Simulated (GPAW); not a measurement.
CsLi2:

```
Cs Li
1.0
     3.96633    0.00000    0.00000
    -1.98317    3.43495    0.00000
     0.00000    0.00000   10.02838
Cs Li
1 2
Direct
  0.00000 0.00000 0.00000
  0.33333 0.66667 0.34863
  0.33333 0.66667 0.65137
```

The cell was built by a generator and needn't be a form met in nature.

```yaml
Program: GPAW 26.7.0
Task: relaxation of cell and atoms
Functional: revPBE
Potentials_or_basis: the program's PAW data sets (release 1.2.1) made for this functional
Cutoff: 800 eV
Basis: pw
k_mesh: 8 × 8 × 3
Occupations: fermi-dirac, width 0.05 eV
Spin: no spin polarisation
```

At the start: pressure 0.3 GPa; volume 45.54 Å³/atom.

Question: Where does the relaxation end?

Answer: Over 3 steps the energy falls by 5.0 meV/atom and the volume is 49.53 Å³/atom (+8.8 %); space group P-6m2 (No. 187, to 0.05 Å).

The path:
```
step  energy change (eV)  largest force (eV/Å)  pressure (GPa)  volume (Å³)
   1              0.0000                0.0169            0.32       136.63
   2             -0.0004                0.0165            0.32       136.81
   3             -0.0151                0.0086            0.02       148.59
```

Final structure:
```cif
data_structure
_symmetry_space_group_name_H-M 'P 1'
_symmetry_Int_Tables_number 1
_cell_length_a 4.1114
_cell_length_b 4.1114
_cell_length_c 10.1501
_cell_angle_alpha 90.000
_cell_angle_beta 90.000
_cell_angle_gamma 120.000
_cell_volume 148.59
loop_
_atom_site_label
_atom_site_type_symbol
_atom_site_fract_x
_atom_site_fract_y
_atom_site_fract_z
_atom_site_occupancy
Cs1 Cs 0.00000 0.00000 0.00000 1
Li1 Li 0.33333 0.66667 0.35016 1
Li2 Li 0.33333 0.66667 0.64984 1
```

Caveat: the real-space grid changes only in steps as the cell moves.

The revPBE cell relaxation behind this (3 atoms in its input) took 93 s on one thread of Arm Neoverse V2. The host was shared, so the time is rough.
